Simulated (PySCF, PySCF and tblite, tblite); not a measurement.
**C8H7F: a path driven as a shift of bonds, and NMR exchange**

How fast is a shift of bonds in C8H7F (`FC1=C[C@H]2C=C[C@H]3[C@@H]1[C@@H]23`), and when do the exchanging lines merge?

Computed with tblite 0.8.0 (tight binding) and PySCF 2.14.0 (DFT, with response routines of our own); each step states its level. Atoms count from 0 throughout.

### Step 1. The molecule as given

16 atoms, charge 0, multiplicity 1; geometry from: force field or distance geometry start.

Bonds of the start (Å): C1–C2 1.31, C1–C7 1.46, C2–C3 1.51, C2–H9 1.11, C3–C4 1.50, C3–C8 1.48, C3–H10 1.09, C4–C5 1.32, C4–H11 1.08, C5–C6 1.46, C5–H12 1.11, C6–C7 1.47, C6–C8 1.48, C6–H13 1.12, C7–C8 1.48, C7–H14 1.11, C8–H15 1.08, F0–C1 1.38.

### Step 2. GFN2-xTB relaxation, start minimum

Job settings and geometry (Å):

```
{"job": {"xc": "GFN2-xTB", "basis": "xTB", "kind": "relax"}, "charge": 0, "multiplicity": 1}
F     -1.078800    -1.897100    -0.031500
C     -0.585700    -0.635800    -0.301300
C     -1.287600     0.458000    -0.146000
C     -0.390500     1.612500    -0.538400
C      0.209800     2.067300     0.754500
C      1.387000     1.497100     0.948200
C      1.705800     0.601100    -0.162700
C      0.790900    -0.397800    -0.741800
C      0.765000     1.002100    -1.228200
H     -2.344000     0.551800     0.181700
H     -0.940000     2.385300    -1.079600
H     -0.250300     2.777400     1.432100
H      2.021800     1.685700     1.838200
H      2.782600     0.401300    -0.397500
H      1.172400    -1.144300    -1.469200
H      1.087900     1.295300    -2.218000
```

Started as:

```console
$ OMP_NUM_THREADS=1 python ens_run.py task.json out
```

The driver reads the study from task.json and runs its stages one after another.

Output:

```text
step      E/eV     max force
  0    -689.79636    3.217
  1    -690.05575    1.475
  2    -690.12376    0.681
  3    -690.15530    0.729
  4    -690.18556    0.547
  5    -690.21166    0.367
  6    -690.23041    0.393
  7    -690.25117    0.357
  8    -690.26752    0.361
  9    -690.27856    0.229
 10    -690.28554    0.206
 11    -690.29223    0.222
 12    -690.30087    0.278
 13    -690.31012    0.210
 14    -690.31615    0.169
 15    -690.32137    0.185
 16    -690.32569    0.165
 17    -690.32941    0.142
 18    -690.33251    0.119
 19    -690.33452    0.106
 20    -690.33553    0.062
 21    -690.33607    0.054
 22    -690.33650    0.057
 23    -690.33696    0.063
 24    -690.33732    0.055
 25    -690.33755    0.029
 26    -690.33768    0.024
 27    -690.33778    0.025
 28    -690.33784    0.018
 29    -690.33788    0.013
 30    -690.33790    0.011
 31    -690.33792    0.013
 32    -690.33794    0.010
 33    -690.33795    0.007
 34    -690.33796    0.005
 35    -690.33796    0.005
 36    -690.33796    0.003
 37    -690.33796    0.002
```

Hardware: 1 thread of Arm Neoverse V2, shared host.

Relaxing gained 0.542 eV and moved the atoms by 0.15 Å on average (rms).

### Step 3. Relaxed scan, to the middle

Job settings and geometry (Å):

```
{"job": {"xc": "GFN2-xTB", "basis": "xTB", "coordinate": [["d", [7, 6], 1], ["d", [2, 4], -1]], "kind": "drive"}, "charge": 0, "multiplicity": 1}
F     -0.942526    -1.812084     0.182225
C     -0.548276    -0.596047    -0.232167
C     -1.260054     0.527923    -0.156245
C     -0.399076     1.683718    -0.610674
C      0.168298     2.044580     0.742845
C      1.315218     1.401019     0.961029
C      1.728129     0.657408    -0.230467
C      0.764625    -0.398933    -0.844012
C      0.778579     1.018763    -1.334027
H     -2.231344     0.650005     0.284567
H     -0.916918     2.476303    -1.144309
H     -0.383281     2.636211     1.451069
H      1.889546     1.407414     1.870028
H      2.777032     0.468765    -0.404181
H      1.229466    -1.219603    -1.369008
H      1.076995     1.314476    -2.326146
```

Output:

```text
point  coordinate     E/eV
  0     -0.558     -690.29975
  1     -0.393     -690.19878
  2     -0.204     -690.07318
  3     -0.000     -690.01947
```

The highest point is number 3, 6.5 kcal/mol above the first.

### Step 4. Relaxed scan, from the middle, back

Job settings and geometry (Å):

```
{"job": {"xc": "GFN2-xTB", "basis": "xTB", "coordinate": [["d", [7, 6], 1], ["d", [2, 4], -1]], "kind": "drive"}, "charge": 0, "multiplicity": 1}
F     -0.920945    -1.743722     0.283521
C     -0.517223    -0.573540    -0.254644
C     -1.110191     0.652008     0.024538
C     -0.374177     1.723284    -0.718901
C      0.002431     1.843234     0.726175
C      1.296484     1.374428     0.928384
C      1.767305     0.786628    -0.241654
C      0.674105    -0.415926    -0.953509
C      0.805486     1.017295    -1.366925
H     -2.093404     0.766691     0.442541
H     -0.895743     2.509157    -1.244230
H     -0.537657     2.455258     1.426304
H      1.793461     1.329923     1.879940
H      2.781695     0.463375    -0.393343
H      1.238501    -1.225410    -1.379433
H      1.132351     1.295412    -2.358817
```

Output:

```text
point  coordinate     E/eV
  0     -0.103     -690.03359
  1     -0.203     -690.07319
  2     -0.302     -690.13226
  3     -0.393     -690.19880
  4     -0.477     -690.25611
  5     -0.558     -690.30020
  6     -0.637     -690.32793
  7     -0.713     -690.33760
```

### Step 5. Relaxed scan, from the middle, on

job is that of step 4.

Output:

```text
point  coordinate     E/eV
  0      0.103     -690.03353
  1      0.203     -690.07275
  2      0.302     -690.13262
  3      0.393     -690.19886
  4      0.476     -690.25585
  5      0.557     -690.29954
  6      0.636     -690.32772
  7      0.713     -690.33758
```

### Step 6. Nudged elastic band, leg 1

Job settings and geometry (Å):

```
{"job": {"xc": "GFN2-xTB", "basis": "xTB", "kind": "neb"}, "charge": 0, "multiplicity": 1}
F     -0.934983    -1.817493     0.169347
C     -0.544706    -0.598832    -0.241149
C     -1.260549     0.522376    -0.162449
C     -0.403437     1.682704    -0.612567
C      0.160445     2.041221     0.743025
C      1.309530     1.401327     0.960742
C      1.726843     0.663025    -0.232469
C      0.768086    -0.394891    -0.850798
C      0.777628     1.024387    -1.336295
H     -2.232328     0.639709     0.278541
H     -0.923510     2.474865    -1.144610
H     -0.394690     2.627804     1.452707
H      1.882279     1.406860     1.870738
H      2.776542     0.478438    -0.405404
H      1.236688    -1.212083    -1.377733
H      1.076667     1.324378    -2.326941
```

Output:

```text
image   E - E0 / eV
  0       0.0000
  1       0.0193
  2       0.1401
  3       0.3181
  4       0.1912
  5       0.0298
  6      -0.0000
```

The highest point is number 3, 7.3 kcal/mol above the first.

### Step 7. Saddle search, leg 1

Job settings and geometry (Å):

```
{"job": {"xc": "GFN2-xTB", "basis": "xTB", "kind": "saddle"}, "charge": 0, "multiplicity": 1}
F     -1.226105    -2.515782     0.478020
C     -0.828290    -1.342260    -0.057069
C     -1.429945    -0.122377     0.216378
C     -0.692625     0.955460    -0.516179
C     -0.312676     1.077828     0.928262
C      0.979090     0.610194     1.130917
C      1.451380     0.022658    -0.041187
C      0.365715    -1.178398    -0.753830
C      0.489896     0.255636    -1.165579
H     -2.410475    -0.004004     0.639443
H     -1.213975     1.741093    -1.043807
H     -0.863083     1.678328     1.629945
H      1.475601     0.567105     2.083113
H      2.468057    -0.293456    -0.192400
H      0.928976    -1.988475    -1.180745
H      0.818460     0.536449    -2.155283
```

Output:

```text
step      E/eV     max force
  0    -690.01982   0.0490
  1    -690.01993   0.0028
lowest wavenumbers (cm-1): -435.6 194.0 307.3 381.5 401.7 524.3
```

Point group Cs; 1 imaginary mode, 436i cm⁻¹, carried by C4, C6, C2, C7. Steps downhill from it reached both ends.

### Step 8. DFT refinement, start: PBE0-D3(BJ)/def2-SVP

Job settings and geometry (Å):

```
{"job": {"xc": "PBE0", "basis": "def2-SVP", "kind": "refine"}, "charge": 0, "multiplicity": 1}
F     -0.942526    -1.812084     0.182225
C     -0.548276    -0.596047    -0.232167
C     -1.260054     0.527923    -0.156245
C     -0.399076     1.683718    -0.610674
C      0.168298     2.044580     0.742845
C      1.315218     1.401019     0.961029
C      1.728129     0.657408    -0.230467
C      0.764625    -0.398933    -0.844012
C      0.778579     1.018763    -1.334027
H     -2.231344     0.650005     0.284567
H     -0.916918     2.476303    -1.144309
H     -0.383281     2.636211     1.451069
H      1.889546     1.407414     1.870028
H      2.777032     0.468765    -0.404181
H      1.229466    -1.219603    -1.369008
H      1.076995     1.314476    -2.326146
```

Output:

```text
step      E/eV     max force
  0    -11104.40040   1.0474
  1    -11104.49918   0.2473
  2    -11104.50364   0.0564
  3    -11104.50379   0.0083
```

Wall time 80 s (1 thread of Arm Neoverse V2, shared host); peak memory 0.64 GiB.

Relaxing gained 0.103 eV and moved the atoms by 0.04 Å on average (rms).

**DFT refinement, saddle of leg 1: PBE0-D3(BJ)/def2-SVP**

Job settings and geometry (Å):

```
{"job": {"xc": "PBE0", "basis": "def2-SVP", "kind": "refine"}, "charge": 0, "multiplicity": 1}
F     -1.220901    -2.510544     0.489749
C     -0.826739    -1.341264    -0.057746
C     -1.425433    -0.118077     0.220238
C     -0.692543     0.957580    -0.520059
C     -0.317108     1.074789     0.925595
C      0.977404     0.607780     1.129748
C      1.452520     0.025334    -0.041110
C      0.363638    -1.178607    -0.756847
C      0.490795     0.256035    -1.166473
H     -2.407393    -0.005088     0.641997
H     -1.216044     1.742923    -1.045527
H     -0.863572     1.679391     1.627309
H      1.466972     0.553655     2.084753
H      2.467738    -0.295643    -0.192379
H      0.932279    -1.985097    -1.182450
H      0.818387     0.536834    -2.156800
```

Output:

```text
step      E/eV     max force
  0    -11103.78249   0.9856
  1    -11104.06751   0.4202
  2    -11104.09620   0.2558
  3    -11104.09972   0.0880
  4    -11104.09987   0.0359
  5    -11104.10013   0.0077
```

It took 1.9 min on 1 thread of Arm Neoverse V2, shared host; peak memory 0.65 GiB.

Gain 0.318 eV; displacement 0.11 Å root mean square.

(Continued in part 2 of 2.)
